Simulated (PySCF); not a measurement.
**C₃H₁₀O₃Si: a tour of settings**

Aim: see how C₃H₁₀O₃Si (`CC(C)O[SiH](O)O`) answers to the choice of functional, basis, grid and SCF options, and what happens with inputs that are wrong on purpose.

The runs use PySCF 2.14.0, with density-fitted response routines of our own; the level of theory stands in each step. All values are computed, except where a source is named. Atoms count from 0, in the outputs and in this text.

### 1 The starting structure

17 atoms, charge 0, multiplicity 1; geometry from: GFN2-xTB.

Bonds of the start (Å): C0–C1 1.53, C1–C2 1.52, C1–O3 1.41, O3–Si4 1.61, Si4–O5 1.62, Si4–O6 1.63, C0–H7 1.09, C0–H8 1.09, C0–H9 1.09, C1–H10 1.10, C2–H11 1.09, C2–H12 1.09, C2–H13 1.09, Si4–H14 1.46, O5–H15 0.95, O6–H16 0.95.

### 2 NMR shieldings: PBE0/pcSseg-1

The job: settings as JSON, then the geometry in Å.

```
{"job": {"kind": "nmr", "xc": "PBE0", "basis": "pcSseg-1"}, "charge": 0, "multiplicity": 1}
C     -1.529271     1.552121     0.498332
C     -0.672170     0.571567    -0.296645
C     -1.455059    -0.679642    -0.677934
O      0.440734     0.230578     0.493564
Si     1.840048    -0.436090     0.047748
O      2.678808    -0.699125     1.413202
O      1.623058    -1.867791    -0.690291
H     -1.873990     1.077922     1.413687
H     -0.943860     2.429090     0.762129
H     -2.389152     1.862882    -0.088630
H     -0.314006     1.060630    -1.213935
H     -0.795838    -1.373933    -1.190497
H     -2.286240    -0.420785    -1.328128
H     -1.836561    -1.162287     0.218268
H      2.574931     0.450534    -0.851384
H      2.615891    -0.063812     2.119329
H      2.315677    -2.519827    -0.638723
```

Method: GIAO PBE0/pcSseg-1 NMR shielding, non-relativistic, gas phase.

Command:

```
$ OMP_NUM_THREADS=1 python probes_run.py task.json out
```

The driver reads the jobs from task.json and runs them one after another.

The log of the run:

```text
coarse grid: 14344 points
cycle   1  E = -634.7851539790  dE =  9.195e-01  |g| = 1.132e+00  |ddm| = 3.542e+00
cycle   2  E = -634.5598363244  dE =  2.253e-01  |g| = 1.592e+00  |ddm| = 1.908e+00
cycle   3  E = -635.0101705476  dE = -4.503e-01  |g| = 9.578e-02  |ddm| = 1.271e+00
cycle   4  E = -635.0116365787  dE = -1.466e-03  |g| = 4.644e-02  |ddm| = 9.392e-02
cycle   5  E = -635.0120592049  dE = -4.226e-04  |g| = 1.260e-02  |ddm| = 3.786e-02
cycle   6  E = -635.0120839045  dE = -2.470e-05  |g| = 4.039e-03  |ddm| = 1.044e-02
cycle   7  E = -635.0120870512  dE = -3.147e-06  |g| = 4.517e-04  |ddm| = 2.961e-03
final grid: 132896 points
cycle   8  E = -635.0839897507  dE = -3.020e-05  |g| = 1.161e-02  |ddm| = 2.197e-02
cycle   9  E = -635.0839691584  dE =  2.059e-05  |g| = 1.581e-02  |ddm| = 1.734e-02
cycle  10  E = -635.0840155838  dE = -4.643e-05  |g| = 1.110e-03  |ddm| = 1.022e-02
cycle  11  E = -635.0840158316  dE = -2.478e-07  |g| = 2.203e-04  |ddm| = 1.026e-03
cycle  12  E = -635.0840158395  dE = -7.956e-09  |g| = 9.720e-05  |ddm| = 2.168e-04
cycle  13  E = -635.0840158411  dE = -1.604e-09  |g| = 2.283e-05  |ddm| = 7.431e-05
cycle  14  E = -635.0840158412  dE = -9.868e-11  |g| = 4.310e-06  |ddm| = 2.020e-05
converged SCF energy = -635.0840158412

GIAO shielding tensors (ppm)
atom      isotropic    diamagn.    paramagn.     s11        s22        s33       span
  0 C      159.079     247.833     -88.754    140.880    149.686    186.671     45.792
  1 C      119.471     241.358    -121.887     88.282    113.365    156.765     68.482
  2 C      159.475     249.979     -90.504    141.778    151.506    185.141     43.363
  3 O      238.426     401.392    -162.966    190.907    245.006    279.364     88.457
  4 Si     406.654     881.594    -474.939    389.248    406.594    424.121     34.874
  5 O      283.099     388.996    -105.898    259.367    268.784    321.145     61.777
  6 O      280.218     389.509    -109.290    257.587    265.869    317.199     59.612
  7 H       30.484      30.508      -0.024     27.674     28.841     34.937      7.264
  8 H       30.262      30.149       0.114     26.194     28.266     36.328     10.134
  9 H       30.773      29.450       1.324     26.638     28.453     37.229     10.592
 10 H       27.513      32.130      -4.618     24.217     27.183     31.137      6.920
 11 H       29.582      31.628      -2.046     23.963     30.063     34.721     10.758
 12 H       30.785      30.473       0.312     26.550     28.383     37.423     10.873
 13 H       30.483      31.473      -0.990     28.063     28.581     34.805      6.742
 14 H       27.006      30.495      -3.489     23.725     24.239     33.053      9.329
 15 H       29.813      32.925      -3.111     21.621     24.936     42.883     21.262
 16 H       29.589      29.820      -0.230     21.396     23.766     43.606     22.210
```

It took 30 s on 1 thread of Intel Xeon Platinum 8488C, shared host; peak memory 0.8 GiB.

The references, computed at this level on geometries of the same kind, shield at (ppm): ¹H TMS 31.72, ¹³C TMS 186.9, ²⁹Si TMS 349.2, ¹⁷O H2O 336.1. Their shielding less the atom's gives the shift. The references are single molecules in the gas phase, so shifts against H2O, NH3, PH3, H3PO4 or CFCl3 are not on the usual liquid scales and can be off by tens of ppm. Atoms listed in one row are averaged.

```tsv
atoms	environment	σ (ppm)	δ (ppm)	δ scaled to CDCl3
C1	sp3 CH bonded to O	119.5	67.5	63.9
C0, C2	methyl carbon	159.3	27.6	25.1
H14	hydrogen on a silicon bonded to 3 O	27.01	4.71	–
H10	hydrogen on an sp3 CH bonded to O	27.51	4.20	4.07
H15, H16	hydrogen on an oxygen bonded to Si	29.70	2.02	–
H7, H8, H9, H11, H12, H13	hydrogen on a methyl carbon	30.39	1.32	1.35
O3	oxygen bonded to C, Si	238.4	97.7	–
O5, O6	oxygen bonded to Si, H	281.7	54.4	–
Si4	silicon bonded to 3 O, H	406.7	-57.5	–
```

The scaled column applies a straight-line fit of computed shieldings to shifts measured in CDCl3 (root-mean-square error 0.16 ppm for H, 1.9 ppm for C).

Charges from the same density, by scheme (e):

```tsv
atoms	Mulliken	IAO	Hirshfeld	ESP fit
C0, C2	-0.23	-0.43	-0.13	-0.56
C1	-0.03	0.12	0.06	0.60
O3	-0.63	-0.66	-0.22	-0.54
Si4	1.14	1.50	0.49	1.00
O5, O6	-0.56	-0.81	-0.31	-0.74
```

Mayer bond orders: C0–C1 1.03, C1–C2 1.04, C1–O3 0.84, O3–Si4 1.01, Si4–O5 1.05, Si4–O6 1.03.

### 3 TDDFT and polarisability: PBE0/def2-SVPD

Settings changed since step 2:

```diff
@@ -1,2 +1,2 @@
-{"job": {"kind": "nmr", "xc": "PBE0", "basis": "pcSseg-1"}, "charge": 0, "multiplicity": 1}
+{"job": {"kind": "uv", "xc": "PBE0", "basis": "def2-SVPD", "nstates": 6, "ntriplets": 2}, "charge": 0, "multiplicity": 1}
 C     -1.529271     1.552121     0.498332
```

Level: TDDFT PBE0/def2-SVPD, vertical, gas phase, core orbitals frozen in the response.

The log of the run:

```text
coarse grid: 14344 points
cycle   1  E = -634.4924968716  dE =  8.604e-01  |g| = 1.067e+00  |ddm| = 6.206e+00
cycle   2  E = -634.2276749458  dE =  2.648e-01  |g| = 1.584e+00  |ddm| = 2.679e+00
cycle   3  E = -634.7074472967  dE = -4.798e-01  |g| = 9.730e-02  |ddm| = 1.594e+00
cycle   4  E = -634.7091057731  dE = -1.658e-03  |g| = 4.531e-02  |ddm| = 1.904e-01
cycle   5  E = -634.7095553617  dE = -4.496e-04  |g| = 1.190e-02  |ddm| = 6.777e-02
cycle   6  E = -634.7095787291  dE = -2.337e-05  |g| = 4.105e-03  |ddm| = 1.605e-02
cycle   7  E = -634.7095820392  dE = -3.310e-06  |g| = 4.651e-04  |ddm| = 5.142e-03
final grid: 132896 points
cycle   8  E = -634.8105458488  dE = -3.587e-05  |g| = 1.067e-02  |ddm| = 1.053e-01
cycle   9  E = -634.8105266097  dE =  1.924e-05  |g| = 1.468e-02  |ddm| = 2.838e-02
cycle  10  E = -634.8105694584  dE = -4.285e-05  |g| = 1.072e-03  |ddm| = 1.557e-02
cycle  11  E = -634.8105697113  dE = -2.529e-07  |g| = 2.090e-04  |ddm| = 1.449e-03
cycle  12  E = -634.8105697190  dE = -7.665e-09  |g| = 9.569e-05  |ddm| = 3.781e-04
cycle  13  E = -634.8105697206  dE = -1.682e-09  |g| = 2.575e-05  |ddm| = 1.276e-04
cycle  14  E = -634.8105697208  dE = -1.351e-10  |g| = 5.160e-06  |ddm| = 4.655e-05
converged SCF energy = -634.8105697208

Static polarisability (au): isotropic 72.165, principal 64.717 71.451 80.327

Singlet excitations
state   eV       nm        f      main configurations
  1   7.6774    161.5   0.01269   H->L 0.95
  2   7.9155    156.6   0.02830   H-1->L 0.81, H->L+2 0.09
  3   7.9895    155.2   0.02404   H->L+1 0.73, H->L+2 0.17
  4   8.1228    152.6   0.02987   H->L+2 0.61, H->L+1 0.17
  5   8.2376    150.5   0.01620   H-2->L 0.29, H-1->L+1 0.27, H-3->L 0.23
  6   8.3580    148.3   0.02424   H-1->L+2 0.58, H-3->L 0.16, H-2->L 0.12

Triplet excitations (Tamm-Dancoff, eV): 7.5334 7.6719
```

It took 45 s on 1 thread of Intel Xeon Platinum 8488C, shared host; peak memory 0.95 GiB.

The orbitals next to the gap, with their largest atomic shares:

```tsv
orbital	eV	atoms
HOMO−3	-9.50	O6 49 %, O5 33 %, Si4 6 %
HOMO−2	-9.15	O5 29 %, Si4 12 %, H14 10 %
HOMO−1	-8.62	O3 31 %, O6 11 %, C1 11 %
HOMO	-8.29	O3 46 %, C1 14 %, C2 10 %
LUMO	0.35	Si4 29 %, O6 17 %, O5 16 %
LUMO+1	0.87	O5 24 %, O6 17 %, O3 10 %
LUMO+2	0.94	C0 16 %, O6 10 %, H10 9 %
```

With each of the 6 states as a Gaussian band of 0.4 eV half-width at 1/e, the curve within the window shown has maxima at 153 nm (ε 4,400) L/(mol cm). Beyond the last state computed it falls off for lack of states. The curve at chosen wavelengths:

(nm, ε (L/mol/cm)): (143, 1076), (144, 1432), (145, 1836), (147, 2721), (148, 3159), (149, 3563), (150, 3908), (152, 4356), (153, 4437), (154, 4419), (155, 4306), (157, 3846), (158, 3529), (159, 3180), (160, 2814), (162, 2095), (163, 1764), (164, 1463), (165, 1196), (167, 764), (168, 599), (169, 462), (170, 353), (172, 197), (173, 144), (174, 105)

Ground-state properties from the same run:

```tsv
property	computed
dipole moment (D)	0.69
polarisability (Å³)	10.69
HOMO–LUMO gap (eV)	8.63
−ε(HOMO) (eV)	8.29
```

### 4 NMR shieldings: r2SCAN/def2-SVP

Settings changed since step 3:

```diff
@@ -1,2 +1,2 @@
-{"job": {"kind": "uv", "xc": "PBE0", "basis": "def2-SVPD", "nstates": 6, "ntriplets": 2}, "charge": 0, "multiplicity": 1}
+{"job": {"kind": "nmr", "xc": "r2SCAN", "basis": "def2-SVP", "pop": false, "scf": {"diis": false, "aux": "def2-universal-jfit", "max_cycle": 59}}, "charge": 0, "multiplicity": 1}
 C     -1.529271     1.552121     0.498332
```

Method: GIAO r2SCAN/def2-SVP NMR shielding, non-relativistic, gas phase.

The log of the run:

```text
final grid: 132896 points
cycle   1  E = -634.7877543034  dE =  7.855e-01  |g| = 1.213e+00  |ddm| = 4.058e+00
cycle   2  E = -634.2879904890  dE =  4.998e-01  |g| = 1.988e+00  |ddm| = 2.783e+00
cycle   3  E = -633.4232175884  dE =  8.648e-01  |g| = 2.924e+00  |ddm| = 3.810e+00
cycle   4  E = -627.7150991834  dE =  5.708e+00  |g| = 5.336e+00  |ddm| = 1.475e+01
cycle   5  E = -620.9659945358  dE =  6.749e+00  |g| = 6.545e+00  |ddm| = 1.610e+01
cycle   6  E = -561.6529551828  dE =  5.931e+01  |g| = 1.051e+01  |ddm| = 4.327e+01
cycle   7  E = -516.9125938017  dE =  4.474e+01  |g| = 1.215e+01  |ddm| = 4.842e+01
cycle   8  E = -299.0794132311  dE =  2.178e+02  |g| = 1.770e+01  |ddm| = 1.405e+02
cycle   9  E = -340.3622401725  dE = -4.128e+01  |g| = 1.305e+01  |ddm| = 1.482e+02
cycle  10  E = -256.6804354337  dE =  8.368e+01  |g| = 2.008e+01  |ddm| = 7.432e+01
[... 39 cycles left out ...]
cycle  50  E = -258.0593654035  dE =  8.019e+01  |g| = 2.005e+01  |ddm| = 7.568e+01
cycle  51  E = -338.2462980596  dE = -8.019e+01  |g| = 1.322e+01  |ddm| = 7.568e+01
cycle  52  E = -258.0593654035  dE =  8.019e+01  |g| = 2.005e+01  |ddm| = 7.568e+01
cycle  53  E = -338.2462980596  dE = -8.019e+01  |g| = 1.322e+01  |ddm| = 7.568e+01
cycle  54  E = -258.0593654035  dE =  8.019e+01  |g| = 2.005e+01  |ddm| = 7.568e+01
cycle  55  E = -338.2462980596  dE = -8.019e+01  |g| = 1.322e+01  |ddm| = 7.568e+01
cycle  56  E = -258.0593654035  dE =  8.019e+01  |g| = 2.005e+01  |ddm| = 7.568e+01
cycle  57  E = -338.2462980596  dE = -8.019e+01  |g| = 1.322e+01  |ddm| = 7.568e+01
cycle  58  E = -258.0593654035  dE =  8.019e+01  |g| = 2.005e+01  |ddm| = 7.568e+01
cycle  59  E = -338.2462980596  dE = -8.019e+01  |g| = 1.322e+01  |ddm| = 7.568e+01
SCF not converged, last energy = -338.2462980596
```

Run time: 92 s. Hardware: 1 thread of Intel Xeon Platinum 8488C, shared host; peak memory 0.5 GiB.

**What went wrong.** The SCF swings between two densities 80.19 Eh apart: plain iteration without DIIS overshoots. The remedy is to turn DIIS on. Numbers printed on the way are no properties of the molecule.

### 5 Excited states and response: PBE0/cc-pVDZ-PP

Settings changed since step 4:

```diff
@@ -1,2 +1,2 @@
-{"job": {"kind": "nmr", "xc": "r2SCAN", "basis": "def2-SVP", "pop": false, "scf": {"diis": false, "aux": "def2-universal-jfit", "max_cycle": 59}}, "charge": 0, "multiplicity": 1}
+{"job": {"kind": "uv", "xc": "PBE0", "basis": "cc-pVDZ-PP", "nstates": 3, "ntriplets": 0, "tda": false, "scf": {"conv": 1e-15, "max_cycle": 98}}, "charge": 0, "multiplicity": 1}
 C     -1.529271     1.552121     0.498332
```

With the program's defaults for keys left out, this is: PBE0/cc-pVDZ-PP.

The log of the run:

```text
KeyError: 'Element c (Z=6) not found in basis cc-pVDZ-PP version 0'
```

Wall time 0.01 s (1 thread of Intel Xeon Platinum 8488C, shared host).

Diagnosis: The basis cc-pVDZ-PP has no functions for an element of the molecule, so the input was refused before any integral. The remedy is to choose a basis that covers all elements.

(Continued in part 2 of 2.)
